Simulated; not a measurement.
# LiO: the cost of one run

Computed with an electronic-structure code (DFT PBEsol, scalar-relativistic, plane waves, PAW, unless a step's input says otherwise).

2 further runs of the same task are left out: 2 that didn't finish.

### 1 The structure to begin with

The structure is cubic, space group Pm-3m (No. 221). The conventional cell has a = 2.538 Å, b = 2.538 Å, c = 2.538 Å, α = 90.00°, β = 90.00°, γ = 90.00°. Li (site symmetry m-3m) has 8 O at 2.20 Å as nearest neighbours. Around O (site symmetry m-3m) lie 8 Li at 2.20 Å.

As a file:

```cif
data_structure
_symmetry_space_group_name_H-M 'P 1'
_symmetry_Int_Tables_number 1
_cell_length_a 2.5381
_cell_length_b 2.5381
_cell_length_c 2.5381
_cell_angle_alpha 90.000
_cell_angle_beta 90.000
_cell_angle_gamma 90.000
_cell_volume 16.35
loop_
_atom_site_label
_atom_site_type_symbol
_atom_site_fract_x
_atom_site_fract_y
_atom_site_fract_z
_atom_site_occupancy
Li1 Li 0.50000 0.50000 0.50000 1
O1 O 0.00000 0.00000 0.00000 1
```

Source of the structure: the Materials Project (structure only).

### 2 Quick check of gap, pressure and forces

Contents of input.yaml:

```yaml
crystal:
  lattice:
    - [2.538121, 0.0, 0.0]
    - [0.0, 2.538121, 0.0]
    - [0.0, 0.0, 2.538121]
  atoms:
    - { symbol: Li, position: [0.5, 0.5, 0.5] }
    - { symbol: O, position: [0.0, 0.0, 0.0], spin: 1.0 }
basis:
  ecutwfc: 420
kpoints:
  mp_grid: { grid: [8, 8, 8] }
hamiltonian:
  xc: pbesol
scf:
  occupations: { method: gaussian, width: 0.1 }
  lower_state_search: "off"
output:
  forces: true
  stress: true
  eigenvalues: true
  populations: true
magnetization:
  spin_polarized: true
```

Launch:

```console
> dft run input.yaml --threads 1 --pin off --max-ram 1228MiB --backend cpu --events-out ev --progress --plain --runs-dir out
```

Q: Estimate wall time and peak memory on 1 thread of an x86-64 CPU, shared host.

About 1.3 s, with a peak of 0.35 GiB.
